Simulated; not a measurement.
# ClFH4O2SiTi: molecular dynamics

The plan is to follow the molecule's vibrations and see whether its bonds hold. The start is relaxed first. Runs: 150 steps of 0.25 fs under a Langevin thermostat at 300 K; 40 steps of 2 fs at constant energy, with velocities drawn for 300 K.

Method: RKS PBE0-D4/def2-SVP.

### Step 1. The system as given

Angles (14 of 22 angles, heavy atoms first): Ti1–O2–Si3 125.0°, O2–Ti1–Si3 25.5°, O2–Ti1–F7 109.4°, O2–Ti1–O8 109.5°, O2–Ti1–Cl10 109.5°, Si3–Ti1–F7 133.5°, Si3–Ti1–O8 102.2°, Si3–Ti1–Cl10 90.2°, F7–Ti1–O8 109.5°, F7–Ti1–Cl10 109.5°, O8–Ti1–Cl10 109.5°, Ti1–Si3–O2 29.5°, Ti1–Si3–H4 82.0°, Ti1–Si3–H5 131.1°.

As a file:

```xyz
10

Ti    0.0000    0.0000    0.0000
O     0.0000    0.0000    1.9200
Si   -1.3147   -0.4067    2.8836
H    -2.2390   -1.2403    2.1204
H    -0.8506   -1.1432    4.0557
H    -1.9987    0.8095    3.3133
F     1.7257    0.0000   -0.6094
O    -0.9043    1.5667   -0.6394
H    -1.8621    1.3360   -0.8617
Cl   -1.1163   -1.9339   -0.7892
```

### Step 2. Relaxing the start

Input file input.yaml:

```yaml
crystal:
  periodic: [false, false, false]
  atoms:
    - { symbol: Ti, position_ang: [0.0, 0.0, 0.0] }
    - { symbol: O, position_ang: [0.0, 0.0, 1.92] }
    - { symbol: Si, position_ang: [-1.3147, -0.4067, 2.8836] }
    - { symbol: H, position_ang: [-2.239, -1.2403, 2.1204] }
    - { symbol: H, position_ang: [-0.8506, -1.1432, 4.0557] }
    - { symbol: H, position_ang: [-1.9987, 0.8095, 3.3133] }
    - { symbol: F, position_ang: [1.7257, 0.0, -0.6094] }
    - { symbol: O, position_ang: [-0.9043, 1.5667, -0.6394] }
    - { symbol: H, position_ang: [-1.8621, 1.336, -0.8617] }
    - { symbol: Cl, position_ang: [-1.1163, -1.9339, -0.7892] }
basis:
  gaussian: { orbitals: def2-SVP }
hamiltonian:
  xc: pbe0
  dispersion: d4
relax:
  f_tol: 0.02
  max_steps: 40
```

Started as:

```sh
$ dft run input.yaml --threads 4 --pin off --max-ram 5120MiB --backend cpu --events-out ev --progress --plain --runs-dir out
```

The log of the run:

```text
Warning: RAYON_NUM_THREADS=4 ignored (pool sized by the plan → 4); use --threads N
The last accepted step is kept in <dir> (removed where the run ends without a failure and the disk answers)
Engine: dft, x86_64-unknown-linux-gnu
Functional definition: PBE0
  parameter a = 0.25
  parameter kappa = 0.804
  parameter beta = 0.06672455060314922
  exchange = (1 - a)*pbe_x(kappa = kappa, mu = beta*pi^2/3) + a*exact_x
  correlation = pbe_c(beta = beta)
1376 factors; integrals over basis functions are off by at most 3.7e-4 eV
mean field evaluation 1: about -50347.9280 eV, gradient 8.6e1 eV
mean field evaluation 2: about -49778.9943 eV, gradient 4.5e2 eV
mean field evaluation 4: about -50358.9712 eV, gradient 4.8e1 eV
mean field evaluation 8: about -50363.5142 eV, gradient 3.4e-1 eV
mean field evaluation 16: about -50363.5523 eV, gradient 5.9e-4 eV
mean field -50363.55227842 eV, -1850.8264085902 hartree, gradient 5.6e-5 eV, S^2 0.000000; 0 other end points of the search recorded, 0 dependent functions left out
the calculation of the forces begins
reference -50363.55235266 eV, -1850.8264113183 hartree; 41, 41 occupied and 88, 88 virtual orbitals, 1376 factors
relax step   1: F+E_penalty+E_count = -50363.78211870 eV  Δ(F+E_penalty+E_count) = +0.000e0 eV  max|allowed force component| = 3.557e0 eV/Å  Δτ_max = 0.0000 Å  (32 SCF iters, accepted)
these checks for a lower state are left out or cut short: starts, cluster_reference, orbital_swaps, neighbouring_geometries, increment
1376 factors; integrals over basis functions are off by at most 4.0e-4 eV
mean field -50364.52171405 eV, -1850.8620346925 hartree, gradient 2.1e-5 eV, S^2 0.000000; 0 other end points of the search recorded, 0 dependent functions left out
the calculation of the forces begins
reference -50364.52178834 eV, -1850.8620374225 hartree; 41, 41 occupied and 88, 88 virtual orbitals, 1376 factors
relax step   2: F+E_penalty+E_count = -50364.76455109 eV  Δ(F+E_penalty+E_count) = -9.824e-1 eV  max|allowed force component| = 1.286e0 eV/Å  Δτ_max = 0.1963 Å  (35 SCF iters, accepted)
these checks for a lower state are left out or cut short: starts, cluster_reference, orbital_swaps, neighbouring_geometries, increment
1376 factors; integrals over basis functions are off by at most 4.3e-4 eV
mean field evaluation 32: about -50364.6300 eV, gradient 9.7e-4 eV
mean field -50364.62995692 eV, -1850.8660125443 hartree, gradient 1.0e-5 eV, S^2 0.000000; 0 other end points of the search recorded, 0 dependent functions left out
the calculation of the forces begins
reference -50364.63003112 eV, -1850.8660152712 hartree; 41, 41 occupied and 88, 88 virtual orbitals, 1376 factors
relax step   3: F+E_penalty+E_count = -50364.87443390 eV  Δ(F+E_penalty+E_count) = -1.099e-1 eV  max|allowed force component| = 3.292e-1 eV/Å  Δτ_max = 0.0803 Å  (36 SCF iters, accepted)
these checks for a lower state are left out or cut short: starts, cluster_reference, orbital_swaps, neighbouring_geometries, increment
1376 factors; integrals over basis functions are off by at most 4.5e-4 eV
mean field -50364.67075700 eV, -1850.8675119199 hartree, gradient 2.1e-5 eV, S^2 0.000000; 0 other end points of the search recorded, 0 dependent functions left out
the calculation of the forces begins
reference -50364.67083122 eV, -1850.8675146474 hartree; 41, 41 occupied and 88, 88 virtual orbitals, 1376 factors
relax step   4: F+E_penalty+E_count = -50364.91309566 eV  Δ(F+E_penalty+E_count) = -3.866e-2 eV  max|allowed force component| = 2.748e-1 eV/Å  Δτ_max = 0.0843 Å  (34 SCF iters, accepted)
these checks for a lower state are left out or cut short: starts, cluster_reference, orbital_swaps, neighbouring_geometries, increment
1376 factors; integrals over basis functions are off by at most 4.6e-4 eV
mean field -50364.72116069 eV, -1850.8693642211 hartree, gradient 2.0e-5 eV, S^2 0.000000; 0 other end points of the search recorded, 0 dependent functions left out
the calculation of the forces begins
reference -50364.72123520 eV, -1850.8693669593 hartree; 41, 41 occupied and 88, 88 virtual orbitals, 1376 factors
relax step   5: F+E_penalty+E_count = -50364.95748408 eV  Δ(F+E_penalty+E_count) = -4.439e-2 eV  max|allowed force component| = 8.543e-1 eV/Å  Δτ_max = 0.1972 Å  (34 SCF iters, accepted)
these checks for a lower state are left out or cut short: starts, cluster_reference, orbital_swaps, neighbouring_geometries, increment
1376 factors; integrals over basis functions are off by at most 5.0e-4 eV
mean field -50364.74317767 eV, -1850.8701733305 hartree, gradient 1.7e-5 eV, S^2 0.000000; 0 other end points of the search recorded, 0 dependent functions left out
the calculation of the forces begins
reference -50364.74325243 eV, -1850.8701760777 hartree; 41, 41 occupied and 88, 88 virtual orbitals, 1376 factors
relax step   6: F+E_penalty+E_count = -50364.97599093 eV  Δ(F+E_penalty+E_count) = -1.851e-2 eV  max|allowed force component| = 5.376e-1 eV/Å  Δτ_max = 0.1218 Å  (35 SCF iters, accepted)
these checks for a lower state are left out or cut short: starts, cluster_reference, orbital_swaps, neighbouring_geometries, increment
1376 factors; integrals over basis functions are off by at most 4.6e-4 eV
mean field -50364.77615065 eV, -1850.8713850650 hartree, gradient 2.3e-5 eV, S^2 0.000000; 0 other end points of the search recorded, 0 dependent functions left out
the calculation of the forces begins
reference -50364.77622593 eV, -1850.8713878315 hartree; 41, 41 occupied and 88, 88 virtual orbitals, 1376 factors
relax step   7: F+E_penalty+E_count = -50365.00706544 eV  Δ(F+E_penalty+E_count) = -3.107e-2 eV  max|allowed force component| = 1.754e-1 eV/Å  Δτ_max = 0.1731 Å  (35 SCF iters, accepted)
these checks for a lower state are left out or cut short: starts, cluster_reference, orbital_swaps, neighbouring_geometries, increment
1376 factors; integrals over basis functions are off by at most 4.7e-4 eV
mean field evaluation 64: about -50364.7481 eV, gradient 2.8e-1 eV
mean field -50364.78614817 eV, -1850.8717524672 hartree, gradient 1.4e-5 eV, S^2 0.000000; 0 other end points of the search recorded, 0 dependent functions left out
the calculation of the forces begins
reference -50364.78622372 eV, -1850.8717552435 hartree; 41, 41 occupied and 88, 88 virtual orbitals, 1376 factors
relax step   8: F+E_penalty+E_count = -50365.01553056 eV  Δ(F+E_penalty+E_count) = -8.465e-3 eV  max|allowed force component| = 1.436e-1 eV/Å  Δτ_max = 0.0973 Å  (34 SCF iters, accepted)
these checks for a lower state are left out or cut short: starts, cluster_reference, orbital_swaps, neighbouring_geometries, increment
1376 factors; integrals over basis functions are off by at most 4.7e-4 eV
mean field -50364.78349293 eV, -1850.8716548888 hartree, gradient 1.3e-5 eV, S^2 0.000000; 0 other end points of the search recorded, 0 dependent functions left out
the calculation of the forces begins
reference -50364.78356861 eV, -1850.8716576698 hartree; 41, 41 occupied and 88, 88 virtual orbitals, 1376 factors
relax step   9: F+E_penalty+E_count = -50365.01094327 eV  Δ(F+E_penalty+E_count) = +4.587e-3 eV  max|allowed force component| = 7.304e-1 eV/Å  Δτ_max = 0.1162 Å  (34 SCF iters, rejected (line search))
these checks for a lower state are left out or cut short: starts, cluster_reference, orbital_swaps, neighbouring_geometries, increment
1376 factors; integrals over basis functions are off by at most 4.7e-4 eV
mean field -50364.79033587 eV, -1850.8719063620 hartree, gradient 1.1e-5 eV, S^2 0.000000; 0 other end points of the search recorded, 0 dependent functions left out
the calculation of the forces begins
reference -50364.79041154 eV, -1850.8719091429 hartree; 41, 41 occupied and 88, 88 virtual orbitals, 1376 factors
relax step  10: F+E_penalty+E_count = -50365.01905696 eV  Δ(F+E_penalty+E_count) = -3.526e-3 eV  max|allowed force component| = 7.038e-2 eV/Å  Δτ_max = 0.0581 Å  (36 SCF iters, accepted)
these checks for a lower state are left out or cut short: starts, cluster_reference, orbital_swaps, neighbouring_geometries, increment
1376 factors; integrals over basis functions are off by at most 4.5e-4 eV
mean field -50364.79367688 eV, -1850.8720291421 hartree, gradient 1.9e-5 eV, S^2 0.000000; 0 other end points of the search recorded, 0 dependent functions left out
the calculation of the forces begins
reference -50364.79375265 eV, -1850.8720319264 hartree; 41, 41 occupied and 88, 88 virtual orbitals, 1376 factors
relax step  11: F+E_penalty+E_count = -50365.02191289 eV  Δ(F+E_penalty+E_count) = -2.856e-3 eV  max|allowed force component| = 2.593e-2 eV/Å  Δτ_max = 0.0737 Å  (33 SCF iters, accepted)
these checks for a lower state are left out or cut short: starts, cluster_reference, orbital_swaps, neighbouring_geometries, increment
1376 factors; integrals over basis functions are off by at most 4.6e-4 eV
mean field evaluation 96: about -50364.7874 eV, gradient 1.1e-5 eV
mean field -50364.78743554 eV, -1850.8717997770 hartree, gradient 1.1e-5 eV, S^2 0.000000; 0 other end points of the search recorded, 0 dependent functions left out
the calculation of the forces begins
reference -50364.78751130 eV, -1850.8718025613 hartree; 41, 41 occupied and 88, 88 virtual orbitals, 1376 factors
relax step  12: F+E_penalty+E_count = -50365.01360996 eV  Δ(F+E_penalty+E_count) = +8.303e-3 eV  max|allowed force component| = 4.070e-1 eV/Å  Δτ_max = 0.1458 Å  (35 SCF iters, rejected (line search))
these checks for a lower state are left out or cut short: starts, cluster_reference, orbital_swaps, neighbouring_geometries, increment
1376 factors; integrals over basis functions are off by at most 4.4e-4 eV
mean field -50364.79502583 eV, -1850.8720787150 hartree, gradient 2.1e-5 eV, S^2 0.000000; 0 other end points of the search recorded, 0 dependent functions left out
the calculation of the forces begins
reference -50364.79510158 eV, -1850.8720814987 hartree; 41, 41 occupied and 88, 88 virtual orbitals, 1376 factors
relax step  13: F+E_penalty+E_count = -50365.02329022 eV  Δ(F+E_penalty+E_count) = -1.377e-3 eV  max|allowed force component| = 2.748e-2 eV/Å  Δτ_max = 0.0598 Å  (34 SCF iters, accepted)
these checks for a lower state are left out or cut short: starts, cluster_reference, orbital_swaps, neighbouring_geometries, increment
1376 factors; integrals over basis functions are off by at most 4.5e-4 eV
mean field -50364.79561117 eV, -1850.8721002260 hartree, gradient 2.0e-5 eV, S^2 0.000000; 0 other end points of the search recorded, 0 dependent functions left out
the calculation of the forces begins
reference -50364.79568686 eV, -1850.8721030076 hartree; 41, 41 occupied and 88, 88 virtual orbitals, 1376 factors
relax step  14: F+E_penalty+E_count = -50365.02359333 eV  Δ(F+E_penalty+E_count) = -3.031e-4 eV  max|allowed force component| = 8.179e-2 eV/Å  Δτ_max = 0.0734 Å  (33 SCF iters, accepted)
these checks for a lower state are left out or cut short: starts, cluster_reference, orbital_swaps, neighbouring_geometries, increment
1376 factors; integrals over basis functions are off by at most 4.5e-4 eV
mean field -50364.79556605 eV, -1850.8720985679 hartree, gradient 9.0e-6 eV, S^2 0.000000; 0 other end points of the search recorded, 0 dependent functions left out
the calculation of the forces begins
reference -50364.79564176 eV, -1850.8721013499 hartree; 41, 41 occupied and 88, 88 virtual orbitals, 1376 factors
relax step  15: F+E_penalty+E_count = -50365.02369586 eV  Δ(F+E_penalty+E_count) = -1.025e-4 eV  max|allowed force component| = 7.596e-2 eV/Å  Δτ_max = 0.0129 Å  (37 SCF iters, accepted)
these checks for a lower state are left out or cut short: starts, cluster_reference, orbital_swaps, neighbouring_geometries, increment
1376 factors; integrals over basis functions are off by at most 4.5e-4 eV
mean field -50364.79619490 eV, -1850.8721216776 hartree, gradient 8.9e-6 eV, S^2 0.000000; 0 other end points of the search recorded, 0 dependent functions left out
the calculation of the forces begins
reference -50364.79627061 eV, -1850.8721244599 hartree; 41, 41 occupied and 88, 88 virtual orbitals, 1376 factors
relax step  16: F+E_penalty+E_count = -50365.02439030 eV  Δ(F+E_penalty+E_count) = -6.944e-4 eV  max|allowed force component| = 1.157e-2 eV/Å  Δτ_max = 0.0175 Å  (36 SCF iters, accepted)
1376 factors; integrals over basis functions are off by at most 4.5e-4 eV
mean field evaluation 128: about -50352.6743 eV, gradient 8.2e1 eV
mean field -50364.79619490 eV, -1850.8721216776 hartree, gradient 8.9e-6 eV, S^2 0.000000; 1 other end points of the search recorded, 0 dependent functions left out
the calculation of the forces begins
reference -50364.79627061 eV, -1850.8721244599 hartree; 41, 41 occupied and 88, 88 virtual orbitals, 1376 factors
Total energy: -50365.02446600 eV, -1850.8805104860 hartree
Atom 0 at    -0.127824    -0.074120    -0.143390 Å, force     0.009227     0.006622     0.001395 eV/Å
Atom 1 at    -0.788687    -0.098999     1.480003 Å, force    -0.001693     0.001689    -0.004477 eV/Å
Atom 2 at    -1.410098    -0.445264     2.996622 Å, force     0.000915     0.002942    -0.006230 eV/Å
Atom 3 at    -2.550510    -1.392928     2.845082 Å, force     0.000748    -0.000174     0.002493 eV/Å
Atom 4 at    -0.340890    -1.053662     3.836646 Å, force     0.002176    -0.001782     0.001620 eV/Å
Atom 5 at    -1.883593     0.826437     3.614072 Å, force    -0.001313    -0.000759     0.001528 eV/Å
Atom 6 at     1.601475     0.102525    -0.081425 Å, force    -0.011571    -0.000924     0.001434 eV/Å
Atom 7 at    -0.806455     1.270848    -1.040910 Å, force     0.004012    -0.005705     0.006534 eV/Å
Atom 8 at    -1.587308     1.830916    -0.998540 Å, force    -0.000665    -0.000475    -0.002042 eV/Å
Atom 9 at    -0.666110    -1.977654    -1.114862 Å, force    -0.001835    -0.001433    -0.002256 eV/Å
Dipole moment:    -0.506911     0.384701     0.383858 e Å
```

It took 44 s on 4 threads of Intel Xeon at 2.80GHz (Skylake/Cascade Lake), shared host; peak memory 0.39 GiB.

Relaxation path:

```
step  energy from step 1 (eV)  largest force component (eV/Å)
   1                   0.0000                          3.5568
   2                  -0.9824                          1.2857
   3                  -1.0923                          0.3292
   4                  -1.1310                          0.2748
   5                  -1.1754                          0.8543
   6                  -1.1939                          0.5376
   7                  -1.2249                          0.1754
   8                  -1.2334                          0.1436
  9x                  -1.2288                          0.7304
  10                  -1.2369                          0.0704
  11                  -1.2398                          0.0259
 12x                  -1.2315                          0.4070
  13                  -1.2412                          0.0275
  14                  -1.2415                          0.0818
  15                  -1.2416                          0.0760
  16                  -1.2423                          0.0116
```

Step 1 is the start. 2 steps were tried and not accepted (9, 12; marked x where the table lists them).

After: Bond lengths: Ti1–O2 1.753 Å, O2–Si3 1.675 Å, Si3–H4 1.490 Å, Si3–H5 1.490 Å, Si3–H6 1.491 Å, Ti1–F7 1.739 Å, Ti1–O8 1.754 Å, O8–H9 0.962 Å, Ti1–Cl10 2.204 Å. Angles: Ti1–O2–Si3 168.9°, O2–Ti1–F7 110.1°, O2–Ti1–O8 109.8°, O2–Ti1–Cl10 107.7°, F7–Ti1–O8 109.0°, F7–Ti1–Cl10 110.3°, O8–Ti1–Cl10 110.0°, O2–Si3–H4 108.9°, O2–Si3–H5 109.2°, O2–Si3–H6 108.4°, H4–Si3–H5 110.3°, H4–Si3–H6 110.0°, H5–Si3–H6 110.0°, Ti1–O8–H9 137.6°.

Pairs that crossed the distance rule for bonds on the way: moved apart Ti1–Si3.

### Step 3. Run 1

150 steps of 0.25 fs under a Langevin thermostat at 300 K, from the relaxed start.

Input file input.yaml:

```yaml
crystal:
  periodic: [false, false, false]
  atoms:
    - { symbol: Ti, position_ang: [-0.127824, -0.07412, -0.14339] }
    - { symbol: O, position_ang: [-0.788687, -0.098999, 1.480003] }
    - { symbol: Si, position_ang: [-1.410098, -0.445264, 2.996622] }
    - { symbol: H, position_ang: [-2.55051, -1.392928, 2.845082] }
    - { symbol: H, position_ang: [-0.34089, -1.053662, 3.836646] }
    - { symbol: H, position_ang: [-1.883593, 0.826437, 3.614072] }
    - { symbol: F, position_ang: [1.601475, 0.102525, -0.081425] }
    - { symbol: O, position_ang: [-0.806455, 1.270848, -1.04091] }
    - { symbol: H, position_ang: [-1.587308, 1.830916, -0.99854] }
    - { symbol: Cl, position_ang: [-0.66611, -1.977654, -1.114862] }
basis:
  gaussian: { orbitals: def2-SVP }
hamiltonian:
  xc: pbe0
  dispersion: d4
md:
  timestep: 0.25
  n_steps: 150
  ensemble: nvt_langevin
  temperature: 300.0
  initial_velocities: maxwell_boltzmann
  seed: 82619
  friction: 0.05
```

Started as:

```sh
$ dft run input.yaml --threads 4 --pin off --max-ram 5120MiB --backend cpu --events-out ev --progress --plain --runs-dir out
```

The log of the run, cut to the lines that bear on the results:

```text
Warning: RAYON_NUM_THREADS=4 ignored (pool sized by the plan → 4); use --threads N
[...]
Functional definition: PBE0
[...]
1382 factors; integrals over basis functions are off by at most 2.4e-4 eV
[...]
mean field -50364.79620940 eV, -1850.8721222104 hartree, gradient 1.2e-5 eV, S^2 0.000000; 0 other end points of the search recorded, 0 dependent functions left out
[...]
reference -50364.79628510 eV, -1850.8721249925 hartree; 41, 41 occupied and 88, 88 virtual orbitals, 1382 factors
md step     0: t =     0.00 fs  T =   270.0 K  F+E_penalty+E_count = -50365.02440481 eV  E_kin = 0.349002 eV  (31 SCF iters)
[...]
md step    18: t =     4.50 fs  T =   267.8 K  F+E_penalty+E_count = -50364.94756869 eV  E_kin = 0.346117 eV  (29 SCF iters)
[...]
md step    36: t =     9.00 fs  T =   195.5 K  F+E_penalty+E_count = -50364.82274082 eV  E_kin = 0.252711 eV  (28 SCF iters)
[...]
md step    54: t =    13.50 fs  T =   239.8 K  F+E_penalty+E_count = -50364.84421194 eV  E_kin = 0.309901 eV  (28 SCF iters)
[...]
md step    72: t =    18.00 fs  T =   348.5 K  F+E_penalty+E_count = -50364.88991409 eV  E_kin = 0.450484 eV  (28 SCF iters)
md step    73: t =    18.25 fs  T =   357.8 K  F+E_penalty+E_count = -50364.89891664 eV  E_kin = 0.462499 eV  (27 SCF iters)
md step    74: t =    18.50 fs  T =   360.5 K  F+E_penalty+E_count = -50364.90654286 eV  E_kin = 0.466037 eV  (27 SCF iters)
```

### Step 4. The log goes on: dynamics from the start

The log, continued, cut to the lines that bear on the results:

```text
md step    75: t =    18.75 fs  T =   342.5 K  F+E_penalty+E_count = -50364.91270887 eV  E_kin = 0.442695 eV  (28 SCF iters)
[...]
md step    94: t =    23.50 fs  T =   316.6 K  F+E_penalty+E_count = -50364.82372821 eV  E_kin = 0.409206 eV  (28 SCF iters)
[...]
md step   113: t =    28.25 fs  T =   292.5 K  F+E_penalty+E_count = -50364.75099066 eV  E_kin = 0.378034 eV  (28 SCF iters)
[...]
md step   132: t =    33.00 fs  T =   323.3 K  F+E_penalty+E_count = -50364.61419382 eV  E_kin = 0.417952 eV  (28 SCF iters)
[...]
md step   149: t =    37.25 fs  T =   380.9 K  F+E_penalty+E_count = -50364.65524816 eV  E_kin = 0.492330 eV  (28 SCF iters)
[...]
md step   150: t =    37.50 fs  T =   398.2 K  F+E_penalty+E_count = -50364.65777319 eV  E_kin = 0.514690 eV  (32 SCF iters)
Total energy: -50364.65784821 eV, -1850.8670375307 hartree
Atom 0 at    -0.167564     0.042096    -0.159408 Å, force     0.245691    -1.840116     0.866932 eV/Å
Atom 1 at    -0.893263    -0.058571     1.482240 Å, force     0.479372     0.500560    -2.144915 eV/Å
Atom 2 at    -1.403713    -0.594715     2.963693 Å, force     0.273658    -0.024169     0.080608 eV/Å
Atom 3 at    -2.391045    -1.716821     2.905734 Å, force     0.113998    -0.000266    -0.092565 eV/Å
Atom 4 at    -0.069088    -1.071968     3.494089 Å, force    -0.603490     0.180249     0.594229 eV/Å
Atom 5 at    -2.134728     0.600876     3.516521 Å, force     0.356963    -0.293717     0.403123 eV/Å
Atom 6 at     1.589557    -0.099122    -0.209774 Å, force    -0.721278     0.537345     0.165239 eV/Å
Atom 7 at    -0.839771     1.351101    -1.113250 Å, force     0.546583    -0.074132    -0.028924 eV/Å
Atom 8 at    -1.675030     1.770719    -0.932977 Å, force    -0.633089     0.426097    -0.005865 eV/Å
Atom 9 at    -0.724839    -1.926169    -1.074391 Å, force    -0.058407     0.588151     0.162140 eV/Å
Dipole moment:    -0.498641     0.465633     0.473152 e Å
```

Run time: 6 min. Hardware: 4 threads of Intel Xeon at 2.80GHz (Skylake/Cascade Lake), shared host; peak memory 0.4 GiB.

[end of part 1 of 2]
